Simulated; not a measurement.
# interstitial B in Mg: molecular dynamics, part 3 of 3

Purpose: to see whether the interstitial stays in its void or moves on. The start is relaxed first. Runs: 300 steps of 1 fs under a Langevin thermostat at 1200 K; 300 steps of 1 fs at constant energy, with velocities drawn for 1680 K. The host cell (hcp) has 12 atoms; the extra atom is the last.

DFT PBEsol, plane waves, PAW, scalar-relativistic, no spin polarisation. Earlier steps stand in the parts before.

### 11 Frames from the trajectory

Positions (Å) and forces (eV/Å):

```xyz
13
Lattice="6.420 0.000 0.000 -4.815 8.340 0.000 0.000 0.000 5.213" Properties=species:S:1:pos:R:3:forces:R:3 pbc="T T T" time_fs=38.0 T=1516 dE=0.2545
Mg   -0.061   -0.269   -0.821    0.682    0.191    0.235
Mg    0.074    1.730    2.224    1.198   -0.293   -0.706
Mg   -1.458    2.754   -0.925   -0.126   -0.268    1.963
Mg   -1.416    4.143    1.939    0.392    2.147   -1.088
Mg   -3.370    5.265   -0.604    1.180   -0.259    0.511
Mg   -3.002    7.343    1.673    0.105    0.173    0.228
Mg    3.359   -0.334   -0.595   -0.252    0.539   -0.393
Mg    3.802    1.986    1.998   -2.147   -1.923   -0.862
Mg    1.530    2.653   -0.386    0.272   -0.890   -0.442
Mg    1.633    4.251    1.846    0.267    0.327    0.381
Mg    0.166    5.333   -0.946   -0.228    0.108    0.385
Mg    0.306    7.383    1.810   -0.139   -0.510   -0.046
B     2.015    6.198    2.974   -1.204    0.658   -0.166
13
Lattice="6.420 0.000 0.000 -4.815 8.340 0.000 0.000 0.000 5.213" Properties=species:S:1:pos:R:3:forces:R:3 pbc="T T T" time_fs=75.0 T=1464 dE=0.3350
Mg    0.207   -0.143   -0.919    0.251   -0.774    0.244
Mg    0.045    1.966    1.888   -0.368   -0.945    0.678
Mg   -1.585    2.663   -0.319   -0.162   -0.510   -0.877
Mg   -1.541    4.602    1.750    0.435   -0.184    1.114
Mg   -2.966    5.079   -0.360   -1.353    1.015   -1.642
Mg   -2.899    7.441    1.721   -0.383   -0.399    0.144
Mg    3.752   -0.114   -0.913   -1.001    0.272    1.052
Mg    3.368    1.597    2.074   -0.016    0.480   -0.324
Mg    1.253    2.311   -0.606    1.371    0.805   -0.233
Mg    1.705    4.168    1.868    0.116    0.627    0.173
Mg   -0.052    5.555   -1.038    0.524   -1.000    1.055
Mg    0.286    7.166    1.977    0.255    0.311   -1.344
B     1.993    6.081    3.178    0.332    0.301   -0.041
13
Lattice="6.420 0.000 0.000 -4.815 8.340 0.000 0.000 0.000 5.213" Properties=species:S:1:pos:R:3:forces:R:3 pbc="T T T" time_fs=112.0 T=1363 dE=0.4919
Mg    0.614   -0.324   -0.861   -0.428    1.070    0.545
Mg   -0.014    1.760    1.831    0.004   -0.208    0.473
Mg   -1.804    2.462   -0.042    0.195    1.407   -0.798
Mg   -1.509    5.020    1.913    0.155   -1.403   -0.045
Mg   -3.048    5.258   -0.707    0.397   -0.490    0.707
Mg   -2.937    7.372    1.733   -0.649   -0.623    0.201
Mg    3.674    0.155   -0.789   -0.249   -1.287   -0.034
Mg    2.850    1.418    1.954    0.912    0.969   -0.222
Mg    1.572    2.312   -0.896    0.016    0.671    0.801
Mg    1.840    4.370    1.977   -0.243   -0.381   -0.467
Mg   -0.021    5.351   -0.662    0.609   -0.274   -0.307
Mg    0.407    7.081    1.618    0.181    0.729    0.513
B     1.882    6.203    3.301   -0.899   -0.180   -1.367
13
Lattice="6.420 0.000 0.000 -4.815 8.340 0.000 0.000 0.000 5.213" Properties=species:S:1:pos:R:3:forces:R:3 pbc="T T T" time_fs=150.0 T=1403 dE=0.4296
Mg    0.743   -0.229   -0.694   -0.929    0.542   -0.610
Mg   -0.115    1.458    2.054   -0.031    0.973    0.129
Mg   -1.878    2.812   -0.210    1.088   -0.155   -0.231
Mg   -1.303    4.776    2.169    0.423   -0.546   -0.094
Mg   -3.174    5.363   -0.940    0.122    0.148    0.627
Mg   -3.162    7.072    1.792    0.528    0.383    0.156
Mg    3.485   -0.103   -0.616    0.396    0.011   -0.829
Mg    2.760    1.662    1.732    0.638   -0.693    0.465
Mg    1.938    2.680   -0.862   -1.009   -0.567   -0.120
Mg    1.858    4.352    1.829   -0.064   -0.019    0.092
Mg    0.220    4.964   -0.396   -0.306    0.584   -0.902
Mg    0.452    7.376    1.320   -0.791   -0.471    0.583
B     1.431    6.321    3.054   -0.066   -0.191    0.734
13
Lattice="6.420 0.000 0.000 -4.815 8.340 0.000 0.000 0.000 5.213" Properties=species:S:1:pos:R:3:forces:R:3 pbc="T T T" time_fs=188.0 T=1229 dE=0.6999
Mg    0.433    0.139   -0.715   -0.184   -0.764    0.570
Mg   -0.230    1.610    2.295    0.387    0.057   -0.969
Mg   -1.517    3.084   -0.483   -0.905   -1.788    0.936
Mg   -0.943    4.240    2.323   -0.787    1.147   -0.973
Mg   -3.222    5.506   -0.827   -0.245   -0.008    0.233
Mg   -3.156    7.011    1.873   -0.300    0.443   -0.306
Mg    3.440   -0.458   -0.900    0.487    0.308   -0.482
Mg    3.044    1.597    1.703    0.175   -0.277    0.009
Mg    1.889    2.749   -0.837    0.167   -0.768   -0.152
Mg    1.852    4.282    1.732    0.427    0.291    0.600
Mg    0.283    4.869   -0.468    0.008    1.768    0.298
Mg    0.144    7.479    1.378    0.081   -0.596    0.448
B     0.993    6.492    3.290    0.689    0.187   -0.212
13
Lattice="6.420 0.000 0.000 -4.815 8.340 0.000 0.000 0.000 5.213" Properties=species:S:1:pos:R:3:forces:R:3 pbc="T T T" time_fs=225.0 T=1502 dE=0.2767
Mg    0.010    0.201   -0.519    0.411   -0.132    0.221
Mg   -0.097    1.739    2.123    0.632   -0.715   -0.120
Mg   -1.417    2.635   -0.391   -0.234    0.488   -0.402
Mg   -0.981    4.290    2.108   -0.851    0.693    0.087
Mg   -3.341    5.654   -0.611    0.695   -0.565   -0.194
Mg   -3.287    7.173    1.843    0.062    0.444   -0.058
Mg    3.620   -0.618   -1.377   -0.174    0.885    1.480
Mg    3.399    1.399    1.704   -0.620    0.654   -0.106
Mg    1.835    2.466   -0.884    0.066    0.202    0.376
Mg    2.025    4.373    1.936   -0.142    0.089    0.145
Mg    0.216    5.433   -0.451   -0.079   -1.156   -0.278
Mg   -0.174    7.247    1.549    0.956   -0.340   -0.312
B     1.468    6.751    3.389   -0.722   -0.546   -0.840
13
Lattice="6.420 0.000 0.000 -4.815 8.340 0.000 0.000 0.000 5.213" Properties=species:S:1:pos:R:3:forces:R:3 pbc="T T T" time_fs=262.0 T=1290 dE=0.6054
Mg   -0.168   -0.004   -0.342    1.037   -0.533   -1.353
Mg    0.317    1.581    1.896   -0.636    1.232    0.731
Mg   -1.500    2.384   -0.456    0.114    1.148   -0.867
Mg   -1.442    4.669    1.868    0.155   -1.222    0.330
Mg   -3.154    5.521   -0.452   -0.054    0.127   -0.602
Mg   -3.374    7.524    1.787    0.988   -0.771    0.455
Mg    3.713   -0.324   -1.255   -1.039    0.330    0.424
Mg    3.476    1.462    1.696   -0.187    0.279    0.354
Mg    1.822    2.254   -0.769    0.009    0.190    0.061
Mg    2.114    4.509    2.217   -0.846   -0.439   -0.332
Mg    0.160    5.510   -0.609   -0.006   -1.567   -0.387
Mg   -0.190    7.006    1.542    0.514    0.817    0.669
B     1.539    6.525    3.178   -0.050    0.409    0.517
13
Lattice="6.420 0.000 0.000 -4.815 8.340 0.000 0.000 0.000 5.213" Properties=species:S:1:pos:R:3:forces:R:3 pbc="T T T" time_fs=300.0 T=1654 dE=0.0405
Mg    0.137   -0.380   -0.674   -0.004    1.778    1.279
Mg    0.443    1.913    1.982   -0.825   -0.205   -0.172
Mg   -1.551    2.679   -0.926   -0.173   -0.565    0.446
Mg   -1.798    4.523    1.806    0.882   -0.300    0.017
Mg   -2.924    5.393   -0.558   -0.859    0.536   -0.407
Mg   -3.073    7.553    1.923   -0.355   -0.494   -0.079
Mg    3.356    0.118   -0.790    0.524   -1.155    0.233
Mg    3.458    1.722    1.812    0.174    0.052   -0.206
Mg    1.796    2.203   -0.586   -0.375    1.108    0.084
Mg    1.819    4.451    2.311    0.267   -0.591   -1.413
Mg    0.110    4.851   -0.896    0.256    1.116    0.878
Mg   -0.012    7.110    1.704    0.111    0.095   -0.016
B     1.568    6.430    3.214    0.378   -1.374   -0.643
```

On run 2: The temperature starts at 1680 K and averages 1350 K in the second half, where it ranges from 1031 to 1717 K. The total energy strays from its start by at most 0.05 meV/atom, under 0.1 % of the mean kinetic energy, so a step of 1 fs is short enough over this time. The atom that moves most swings out by 1.29 Å (the median distance to the nearest neighbour, bonds to H left out, is 2.49 Å), and none ends a neighbour distance from its start. The interstitial B13 strays up to 0.98 Å from where this run began and ends 0.27 Å from it (the host's drift taken out), so it has kept its site.

### 12 Summary of results

This closing draws on all 3 parts.

| quantity | value |
| --- | --- |
| relaxation of the start | 2 moves, 0.124 eV lower |
| run 1: length | 300 steps of 1 fs |
| run 1: temperature, first and last step | 1108 and 1581 K |
| run 1: temperature, second half | mean 1030 K, from 748 to 1730 K |
| run 1: potential energy, second half | +116 meV/atom from this run's first step |
| run 1: mean square displacement, second half | Mg 0.102, B 0.089 Å² |
| run 2: length | 300 steps of 1 fs |
| run 2: temperature, first and last step | 1680 and 1654 K |
| run 2: temperature, second half | mean 1350 K, from 1031 to 1717 K |
| run 2: potential energy, second half | +39 meV/atom from this run's first step |
| run 2: largest change of the total energy | 0.05 meV/atom |
| run 2: mean square displacement, second half | Mg 0.267, B 0.109 Å² |

What this shows: Mean temperatures of the second halves: 1030 K, 1350 K. In the last run: the interstitial B13 strays up to 0.98 Å from where this run began and ends 0.27 Å from it (the host's drift taken out), so it has kept its site. A run of 300 fs with 13 atoms shows the motion but fixes no equilibrium value. The cell holds an odd number of electrons and spin is off, so an unpaired electron is smeared over both spins. Accuracy level and mesh were kept low to afford the steps.

Wall times with 13 atoms in the input: PBEsol relaxation, 7.5 s; PBEsol dynamics run (2 runs), 6.9 to 8.1 min each. They ran on one thread of AMD EPYC 9R45 (Zen 5). Launch command: `dft run input.yaml --threads 1 --pin off --max-ram 3072MiB --backend cpu --events-out ev --progress --plain --runs-dir out`. Each time covers all that its run computed. The machines were shared with other jobs. The program was a development build.
